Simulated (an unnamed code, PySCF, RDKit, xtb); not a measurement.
**C2H6Cl2NSc: which of the isomers drawn lies lowest?**

A sample of isomers of C2H6Cl2NSc is drawn. Aim: find which of them has the lowest free energy at 298.15 K, then its properties. The sample is small against all isomers, and the most stable one of this formula need not be in it. One structure proposed beforehand is put among the starts (marked given), to see whether the search confirms or beats it.

Plan: many cheap relaxations first (GFN2-xTB), then density-functional screening, relaxation at PBE0-D4/def2-SVP, vibrations (at GFN2-xTB) and a final energy. The numbers are computed, not measured.

4 further runs of the same task are left out: 4 set aside as unsound or not needed.

## 1. Candidates

Isomers were drawn by moving bonds and hydrogen atoms under normal valences; this is a sample, not all of them. O–O, O–halogen and N–halogen bonds and N–N–N chains are not drawn. That gives 1 candidate.

```csv
label,SMILES,spin
c682,C[N](C)[Sc]([Cl])[Cl],singlet
```

Candidates are built by distance geometry, with a force field where one applies, in up to four conformers (letters a to d). 4 more come from a given structure, shaken or with two atoms exchanged.

## 2. Search with GFN2-xTB

All 8 starts are relaxed the same way. One of them, c669 (given structure shaken), in full:

Input file start.xyz:

```xyz
12
c669
C     -0.164294    -0.773523     1.091944
C      0.785538    -0.562180    -0.930383
Cl     0.049793     2.817590    -2.254871
Cl    -3.116816     2.180749     0.078815
N      0.474594     0.215544    -0.027406
Sc    -0.803335     1.561067    -1.040740
H      0.210105    -1.325387     2.532666
H     -1.021484    -2.037898     0.808006
H     -1.250957    -0.356682     1.149242
H      0.987681    -0.303517    -1.137172
H      0.845147    -1.637856    -0.594533
H      1.949792    -0.729727     0.904534
```

Command:

```console
xtb start.xyz --gfn 2 --opt
```

Output, cut to the lines that bear on the results:

```text
* xtb version 6.7.1
[...]
          :  # basis functions                  48          :
[...]
          :  # electrons                        36          :
[...]
          :  Hamiltonian                  GFN2-xTB          :
[...]
          :  net charge                          0          :
          :  unpaired electrons                  0          :
[...]
   *** convergence criteria satisfied after 62 iterations ***
[...]
   *** GEOMETRY OPTIMIZATION CONVERGED AFTER 30 ITERATIONS ***
[...]
   *** convergence criteria satisfied after 3 iterations ***
[...]
         ::                     SUMMARY                     ::
         :::::::::::::::::::::::::::::::::::::::::::::::::::::
         :: total energy             -20.484375077647 Eh    ::
         :: gradient norm              0.000536317434 Eh/a0 ::
         :: HOMO-LUMO gap              0.824862006707 eV    ::
         ::.................................................::
         :: SCC energy               -20.623587081330 Eh    ::
         :: -> isotropic ES            0.082525281600 Eh    ::
         :: -> anisotropic ES          0.004740311753 Eh    ::
         :: -> anisotropic XC         -0.009300905799 Eh    ::
         :: -> dispersion             -0.008312741992 Eh    ::
         :: repulsion energy           0.139212003684 Eh    ::
         :: add. restraining           0.000000000000 Eh    ::
         :: total charge              -0.000000000001 e     ::
         :::::::::::::::::::::::::::::::::::::::::::::::::::::
[...]
        18        2.0000           -0.3688885             -10.0380 (HOMO)
        19        0.0000           -0.3385754              -9.2131 (LUMO)
[...]
     #   Z          covCN         q      C6AA      α(0)
     1   6          3.797    -0.041    21.311     6.573
     2   6          3.795    -0.041    21.314     6.574
     3  17          0.738    -0.412   112.332    16.212
     4  17          0.738    -0.412   112.344    16.213
     5   7          2.565    -0.297    27.673     7.813
     6  21          2.426     0.816   183.579    30.547
     7   1          0.923     0.060     2.203     2.321
     8   1          0.923     0.059     2.206     2.323
     9   1          0.924     0.075     2.035     2.231
    10   1          0.924     0.074     2.037     2.232
    11   1          0.923     0.060     2.205     2.322
    12   1          0.923     0.060     2.204     2.322
[...]
     #   Z sym  total        # sym  WBO       # sym  WBO       # sym  WBO
 ---------------------------------------------------------------------------
     1   6      3.985 --     5      1.015     7      0.960     8      0.960
                             9      0.933
     2   6      3.985 --     5      1.015    11      0.960    12      0.960
                            10      0.934
     3  17      1.034 --     6      0.906
     4  17      1.034 --     6      0.905
     5   7      3.261 --     6      1.062     1      1.015     2      1.015
     6  21      3.211 --     5      1.062     3      0.906     4      0.905
     7   1      0.996 --     1      0.960
     8   1      0.996 --     1      0.960
     9   1      0.994 --     1      0.933
    10   1      0.994 --     2      0.934
    11   1      0.996 --     2      0.960
[...]
molecular dipole:
                 x           y           z       tot (Debye)
 q only:        1.103      -2.105       0.970
   full:        0.862      -1.640       0.755       5.086
molecular quadrupole (traceless):
[...]
          | TOTAL ENERGY              -20.484375077647 Eh   |
          | GRADIENT NORM               0.000536317434 Eh/α |
          | HOMO-LUMO GAP               0.824862006707 eV   |
           -------------------------------------------------
[...]
```

## 3. What the search left

8 of the 8 relaxations converged; 4 ended on a minimum already found. 4 distinct structures remain:

```csv
label,start,SMILES after,spin,energy (kcal/mol)
c531,altered,[CH3][CH2][NH][Sc]([Cl])[Cl] ‡,singlet,0.0
c669,altered,C[N](C)[Sc]([Cl])[Cl],singlet,4.3
c271,altered,C[N](C)[Sc]([Cl])[Cl],triplet,50.8
c125,altered,[CH3][C]([NH3])[Sc]([Cl])[Cl] ‡,singlet,70.7
```

‡ marks the bonded skeleton alone, with all bonds drawn single: no Lewis structure was assigned that passes a check against the bond lengths.

GFN2-xTB has no spin polarisation, so it can't rank spin states and is rough for open shells.

## 4. Single points on the low minima

A choice of the minima (the low ones first, few conformers of a pattern, up to a cap) and the lowest that fell apart get a single point at r2SCAN-D4/def2-SVP on the tight-binding geometry, and one at HF/STO-3G for comparison. The lowest singlets are also tried as triplets at the same geometry (label ending in t). The first, c669:

Input file input.yaml:

```yaml
crystal:
  periodic: [false, false, false]
  atoms:
    - {symbol: C, position_ang: [-0.607001, -0.898064, 1.159986]}
    - {symbol: C, position_ang: [1.178015, -0.693016, -0.405476]}
    - {symbol: Cl, position_ang: [-0.056036, 2.713409, -2.401360]}
    - {symbol: Cl, position_ang: [-2.861076, 2.384467, 0.081489]}
    - {symbol: N, position_ang: [-0.076621, -0.088138, 0.057482]}
    - {symbol: Sc, position_ang: [-0.925715, 1.539045, -0.691840]}
    - {symbol: H, position_ang: [0.116984, -0.939146, 1.988230]}
    - {symbol: H, position_ang: [-0.790370, -1.930374, 0.824005]}
    - {symbol: H, position_ang: [-1.546652, -0.472522, 1.530125]}
    - {symbol: H, position_ang: [1.599095, -0.113543, -1.234764]}
    - {symbol: H, position_ang: [1.003818, -1.725990, -0.742597]}
    - {symbol: H, position_ang: [1.911325, -0.727948, 0.414821]}
basis:
  gaussian: {orbitals: def2-SVP}
hamiltonian: {xc: {name: r2SCAN}, dispersion: d4}
scf: {lower_state_search: off}
output: {orbitals: {seedname: orbitals}}
```

Command:

```console
dft run input.yaml --threads 2 --pin off --max-ram 6090MiB --events-out events.jsonl --progress --plain --runs-dir runs
```

Output, cut to the lines that bear on the results:

```text
Warning: RAYON_NUM_THREADS=2 ignored (pool sized by the plan → 2); use --threads N
Functional definition: r2SCAN
  name "r2SCAN"
[...]
1608 factors; their error is unknown
[...]
mean field -49394.97415962 eV, -1815.2318192501 hartree, gradient 7.4e-6 eV, S^2 0.000000; 0 other end points of the search recorded, 0 dependent functions left out
reference -49394.97420151 eV, -1815.2318207895 hartree; 40, 40 occupied and 99, 99 virtual orbitals, 1608 factors
Total energy: -49395.05278431 eV, -1815.2347086540 hartree
Checks for a lower state left out: stability, starts, cluster_reference, orbital_swaps, neighbouring_geometries, increment
```

Wall time 4.5 s (2 threads of Arm Neoverse V2, shared host); peak memory 0.2 GiB.

Relative energies in kcal/mol, each column from its lowest structure that stays in one piece:

```csv
label,SMILES,spin,GFN2-xTB,HF/STO-3G,r2SCAN-D4/def2-SVP
c531,[CH3][CH2][NH][Sc]([Cl])[Cl] ‡,singlet,0.0,0.0,0.0
c669,C[N](C)[Sc]([Cl])[Cl],singlet,4.3,2.1,4.2
c271,C[N](C)[Sc]([Cl])[Cl],triplet,50.8,56.1,56.9
c125,[CH3][C]([NH3])[Sc]([Cl])[Cl] ‡,singlet,70.7,102.1,72.2
c531t,[CH3][CH2][NH][Sc]([Cl])[Cl] ‡,triplet,–,–,74.0
c125t,[CH3][C]([NH3])[Sc]([Cl])[Cl] ‡,triplet,–,–,94.7
```

‡ marks the bonded skeleton alone, with all bonds drawn single: no Lewis structure was assigned that passes a check against the bond lengths.

## 5. Third filter: density-functional geometries

3 candidates are relaxed at PBE0-D4/def2-SVP (chosen among the lowest in one piece, with other spins of them). The first, c669:

Edit input.yaml of step 4 so:

```diff
@@ -17,4 +17,4 @@
   gaussian: {orbitals: def2-SVP}
-hamiltonian: {xc: {name: r2SCAN}, dispersion: d4}
-scf: {lower_state_search: off}
-output: {orbitals: {seedname: orbitals}}
+hamiltonian: {xc: {name: PBE0}, dispersion: d4}
+scf: {lower_state_search: "off"}
+relax: {f_tol: 0.006}
```

Command:

```console
dft run input.yaml --threads 2 --pin off --max-ram 6090MiB --events-out events.jsonl --progress --plain --runs-dir runs
```

Output, cut to the lines that bear on the results:

```text
Warning: RAYON_NUM_THREADS=2 ignored (pool sized by the plan → 2); use --threads N
[...]
Functional definition: PBE0
  name "PBE0"
[...]
1560 factors; integrals over basis functions are off by at most 3.1e-4 eV
[...]
mean field -49381.62974219 eV, -1814.7414209546 hartree, gradient 5.7e-6 eV, S^2 0.000000; 0 other end points of the search recorded, 0 dependent functions left out
[...]
reference -49381.62981760 eV, -1814.7414237260 hartree; 40, 40 occupied and 99, 99 virtual orbitals, 1560 factors
relax step   1: F+E_penalty+E_count = -49381.88617662 eV  Δ(F+E_penalty+E_count) = +0.000e0 eV  max|allowed force component| = 9.640e-1 eV/Å  Δτ_max = 0.0000 Å  (16 SCF iters, accepted)
[...]
relax step   4: F+E_penalty+E_count = -49382.05463881 eV  Δ(F+E_penalty+E_count) = -1.303e-3 eV  max|allowed force component| = 1.260e-2 eV/Å  Δτ_max = 0.0321 Å  (22 SCF iters, accepted)
[...]
Atom 3 at    -2.885697     2.147149     0.308747 Å, force     0.001148    -0.000179    -0.000500 eV/Å
Atom 4 at    -0.079687    -0.092597     0.054646 Å, force    -0.000011    -0.003014     0.002528 eV/Å
Atom 5 at    -0.903963     1.492766    -0.671177 Å, force    -0.000252     0.000305    -0.001179 eV/Å
Atom 6 at     0.035315    -0.888156     2.016480 Å, force    -0.000314    -0.000381     0.000920 eV/Å
Atom 7 at    -0.870661    -1.889727     0.854335 Å, force    -0.000345    -0.000621     0.000848 eV/Å
Atom 8 at    -1.592222    -0.385537     1.486272 Å, force    -0.000337     0.000245     0.000078 eV/Å
Atom 9 at     1.548416    -0.023009    -1.274672 Å, force     0.000098     0.000426    -0.000452 eV/Å
Atom 10 at     1.034699    -1.669816    -0.820004 Å, force     0.000854    -0.000423    -0.000459 eV/Å
Atom 11 at     1.940454    -0.667846     0.341910 Å, force     0.001044    -0.000192    -0.000436 eV/Å
Dipole moment:     0.282831    -0.541000     0.249901 e Å
Checks for a lower state left out: stability, starts, cluster_reference, orbital_swaps, neighbouring_geometries, increment
```

Run time: 25 s. Hardware: 2 threads of Arm Neoverse V2, shared host; peak memory 0.38 GiB.

Energy change by step (eV): 0.0000, -0.1382, -0.1672, -0.1685, -0.1685.

After the run. Bond lengths: C1–N5 1.443 Å, C2–N5 1.443 Å, Cl3–Sc6 2.305 Å, Cl4–Sc6 2.306 Å, N5–Sc6 1.929 Å, C1–H7 1.108 Å, C1–H8 1.108 Å, C1–H9 1.102 Å, C2–H10 1.102 Å, C2–H11 1.108 Å, C2–H12 1.108 Å. Some angles: C1–N5–C2 113.9°, C1–N5–Sc6 123.0°, C2–N5–Sc6 123.1°, Cl3–Sc6–Cl4 127.7°, Cl3–Sc6–N5 116.1°, Cl4–Sc6–N5 116.1°, N5–C1–H7 111.7°, N5–C1–H8 111.7°, N5–C1–H9 110.7°, N5–C2–H10 110.7°.

## 6. Ranking at PBE0-D4/def2-SVP

```csv
label,spin,r2SCAN-D4/def2-SVP (kcal/mol),"PBE0-D4/def2-SVP, relaxed (kcal/mol)",time
c531,singlet,0.0,0.0,35 s
c669,singlet,4.2,5.2,25 s
c271,triplet,56.9,57.6,93 s
```

c531: Bond lengths: C1–C2 1.517 Å, C2–N5 1.448 Å, Cl3–Sc6 2.298 Å, Cl4–Sc6 2.302 Å, N5–Sc6 1.927 Å, C1–H7 1.102 Å, C1–H8 1.100 Å, C1–H9 1.102 Å, N5–H10 1.024 Å, C2–H11 1.108 Å, C2–H12 1.108 Å. Some angles: C1–C2–N5 112.4°, C2–N5–Sc6 138.4°, Cl3–Sc6–Cl4 127.3°, Cl3–Sc6–N5 112.4°, Cl4–Sc6–N5 120.3°, C1–C2–H11 109.0°, C1–C2–H12 109.0°, N5–C2–H11 110.3°, N5–C2–H12 110.3°, C2–C1–H7 111.4°.

c669: Bond lengths: C1–N5 1.443 Å, C2–N5 1.443 Å, Cl3–Sc6 2.305 Å, Cl4–Sc6 2.306 Å, N5–Sc6 1.929 Å, C1–H7 1.108 Å, C1–H8 1.108 Å, C1–H9 1.102 Å, C2–H10 1.102 Å, C2–H11 1.108 Å, C2–H12 1.108 Å. Some angles: C1–N5–C2 113.9°, C1–N5–Sc6 123.0°, C2–N5–Sc6 123.1°, Cl3–Sc6–Cl4 127.7°, Cl3–Sc6–N5 116.1°, Cl4–Sc6–N5 116.1°, N5–C1–H7 111.7°, N5–C1–H8 111.7°, N5–C1–H9 110.7°, N5–C2–H10 110.7°.

c271: Bond lengths: C1–N5 1.428 Å, C2–N5 1.428 Å, Cl3–Sc6 2.340 Å, Cl4–Sc6 2.340 Å, N5–Sc6 2.254 Å, C1–H7 1.107 Å, C1–H8 1.107 Å, C1–H9 1.098 Å, C2–H10 1.098 Å, C2–H11 1.107 Å, C2–H12 1.107 Å. Some angles: C1–N5–C2 116.5°, C1–N5–Sc6 121.8°, C2–N5–Sc6 121.7°, Cl3–Sc6–Cl4 151.3°, Cl3–Sc6–N5 104.4°, Cl4–Sc6–N5 104.4°, N5–C1–H7 110.1°, N5–C1–H8 110.5°, N5–C1–H9 110.4°, N5–C2–H10 110.4°.

## 7. Harmonic analysis of the finalists

The lowest few in one piece go on as finalists. In this search the thermal terms come from GFN2-xTB at its own nearest minimum. The first, c669:

Input file start.xyz:

```xyz
12
c669
C     -0.649492    -0.844565     1.146972
C      1.160998    -0.635458    -0.444419
Cl     0.207606     2.504976    -2.418989
Cl    -2.885697     2.147149     0.308747
N     -0.079687    -0.092597     0.054646
Sc    -0.903963     1.492766    -0.671177
H      0.035315    -0.888156     2.016480
H     -0.870661    -1.889727     0.854335
H     -1.592222    -0.385537     1.486272
H      1.548416    -0.023009    -1.274672
H      1.034699    -1.669816    -0.820004
H      1.940454    -0.667846     0.341910
```

Command:

```console
xtb start.xyz --gfn 2 --ohess tight
```

Output, cut to the lines that bear on the results:

```text
* xtb version 6.7.1
[...]
          :  # basis functions                  48          :
[...]
          :  # electrons                        36          :
[...]
          :  Hamiltonian                  GFN2-xTB          :
[...]
          :  net charge                          0          :
          :  unpaired electrons                  0          :
[...]
   *** convergence criteria satisfied after 25 iterations ***
[...]
   *** GEOMETRY OPTIMIZATION CONVERGED AFTER 8 ITERATIONS ***
[...]
   *** convergence criteria satisfied after 3 iterations ***
[...]
         ::                     SUMMARY                     ::
         :::::::::::::::::::::::::::::::::::::::::::::::::::::
         :: total energy             -20.484376461661 Eh    ::
         :: gradient norm              0.000049539193 Eh/a0 ::
         :: HOMO-LUMO gap              0.825892006299 eV    ::
         ::.................................................::
         :: SCC energy               -20.623600282876 Eh    ::
         :: -> isotropic ES            0.082519246393 Eh    ::
         :: -> anisotropic ES          0.004743023698 Eh    ::
         :: -> anisotropic XC         -0.009299211820 Eh    ::
         :: -> dispersion             -0.008312877362 Eh    ::
         :: repulsion energy           0.139223821215 Eh    ::
         :: add. restraining           0.000000000000 Eh    ::
         :: total charge              -0.000000000001 e     ::
         :::::::::::::::::::::::::::::::::::::::::::::::::::::
[...]
        18        2.0000           -0.3689182             -10.0388 (HOMO)
        19        0.0000           -0.3385666              -9.2129 (LUMO)
[...]
molecular dipole:
                 x           y           z       tot (Debye)
 q only:        1.097      -2.111       0.968
   full:        0.856      -1.646       0.755       5.091
molecular quadrupole (traceless):
[...]
          | TOTAL ENERGY              -20.484376461646 Eh   |
          | TOTAL ENTHALPY            -20.393890443949 Eh   |
          | TOTAL FREE ENERGY         -20.441486159208 Eh   |
          | GRADIENT NORM               0.000049724590 Eh/α |
[...]
```

Hardware: 2 threads of Arm Neoverse V2, shared host.

## 8. Zero-point energy and free-energy terms

As xtb prints them, at 298.15 K, with its own treatment of low modes:

```csv
label,SMILES,spin,lowest mode (cm⁻¹),zero-point (kcal/mol),G − E (kcal/mol)
c531,[CH3][CH2][NH][Sc]([Cl])[Cl] ‡,singlet,43,50.3,27.4
c669,[CH3][N]([CH3])[Sc]([Cl])[Cl] ‡,singlet,36,49.9,26.9
c271,C[N](C)[Sc]([Cl])[Cl],triplet,23,48.9,25.1
```

‡ marks the bonded skeleton alone, with all bonds drawn single: no Lewis structure was assigned that passes a check against the bond lengths.

## 9. The final energy

Single points at CCSD(T)/def2-SVP + MP2/def2-TZVPP - MP2/def2-SVP on the refined geometries decide the order.

c531, CCSD(T)/def2-SVP:

Input file input.yaml:

```yaml
crystal:
  periodic: [false, false, false]
  atoms:
    - {symbol: C, position_ang: [-0.297109, -1.131840, 0.989044]}
    - {symbol: C, position_ang: [0.822179, -0.982919, -0.023710]}
    - {symbol: Cl, position_ang: [0.236456, 3.275744, -2.502181]}
    - {symbol: Cl, position_ang: [-2.305122, 1.924803, 0.448232]}
    - {symbol: "N", position_ang: [0.716310, 0.242339, -0.788291]}
    - {symbol: Sc, position_ang: [-0.454246, 1.768311, -0.910769]}
    - {symbol: H, position_ang: [-0.298836, -0.300908, 1.712313]}
    - {symbol: H, position_ang: [-0.189656, -2.070193, 1.552815]}
    - {symbol: H, position_ang: [-1.284243, -1.141758, 0.500242]}
    - {symbol: H, position_ang: [1.488586, 0.314527, -1.456494]}
    - {symbol: H, position_ang: [0.815319, -1.859841, -0.700338]}
    - {symbol: H, position_ang: [1.794521, -1.022564, 0.505181]}
basis:
  gaussian:
    orbitals: def2-SVP
correlation:
  method: ccsd_t
  frozen_orbitals: {Cl: 5, Sc: 5, "N": 1, C: 1, H: 0}
```

Command:

```console
dft run input.yaml --threads 2 --pin off --max-ram 6090MiB --events-out events.jsonl --progress --plain --runs-dir runs
```

Output, cut to the lines that bear on the results:

```text
Warning: RAYON_NUM_THREADS=2 ignored (pool sized by the plan → 2); use --threads N
Functional definition: HF
  name "HF"
[...]
1415 factors; integrals over basis functions are off by at most 1.4e-3 eV
[...]
mean field -49311.91391566 eV, -1812.1794115848 hartree, gradient 3.1e-6 eV, S^2 0.000000; 0 other end points of the search recorded, 0 dependent functions left out
18 core orbitals not correlated: weight in the atoms' cores, before any rotation towards them, 1.000 or more for the frozen orbitals, at most 0.000 for the correlated occupied ones
reference -49311.91391566 eV, -1812.1794115848 hartree; 22, 22 occupied and 99, 99 virtual orbitals, 1415 factors
second order -25.49049034 eV of doubles, -0.00000000 eV of singles
cycle   1  -26.60174931 eV  change    -1.1e0 eV  update   1.3e-1
[...]
cycle  10  -27.33529706 eV  change    1.0e-5 eV  update   2.7e-5
perturbative correction -0.79323800 eV, -0.0291509587 hartree
Total energy: -49340.04245071 eV, -1813.2131161818 hartree
```

Run time: 49 s. Hardware: 2 threads of Arm Neoverse V2, shared host; peak memory 1 GiB.

## 10. c531 at MP2/def2-TZVPP

Edit input.yaml of step 9 so:

```diff
@@ -16,6 +16,3 @@
 basis:
-  gaussian:
-    orbitals: def2-SVP
-correlation:
-  method: ccsd_t
-  frozen_orbitals: {Cl: 5, Sc: 5, "N": 1, C: 1, H: 0}
+  gaussian: {orbitals: def2-TZVPP}
+correlation: {method: mp2, frozen_orbitals: {Cl: 5, Sc: 5, "N": 1, C: 1, H: 0}}
```

Command:

```console
dft run input.yaml --threads 2 --pin off --max-ram 6090MiB --events-out events.jsonl --progress --plain --runs-dir runs
```

Output:

```text
Warning: RAYON_NUM_THREADS=2 ignored (pool sized by the plan → 2); use --threads N
[... 2 set-up lines as earlier in the session ...]
  exchange = exact_x
  correlation = 0
1962 factors; integrals over basis functions are off by at most 9.7e-4 eV
mean field evaluation 1: about -49321.1816 eV, gradient 4.8e1 eV
mean field evaluation 2: about -49321.3910 eV, gradient 4.8e1 eV
mean field evaluation 4: about -49327.1487 eV, gradient 4.8e0 eV
mean field evaluation 8: about -49327.2519 eV, gradient 3.6e-1 eV
mean field -49327.25274009 eV, -1812.7431029855 hartree, gradient 9.4e-6 eV, S^2 0.000000; 0 other end points of the search recorded, 0 dependent functions left out
18 core orbitals not correlated: weight in the atoms' cores, before any rotation towards them, 1.000 or more for the frozen orbitals, at most 0.000 for the correlated occupied ones
reference -49327.25274009 eV, -1812.7431029855 hartree; 22, 22 occupied and 285, 285 virtual orbitals, 1962 factors
second order -33.62569597 eV of doubles, -0.00000000 eV of singles
Total energy: -49360.87843606 eV, -1813.9788245201 hartree
```

Wall time 16 s (2 threads of Arm Neoverse V2, shared host); peak memory 1.1 GiB.

(Part 1 of 2 ends here.)
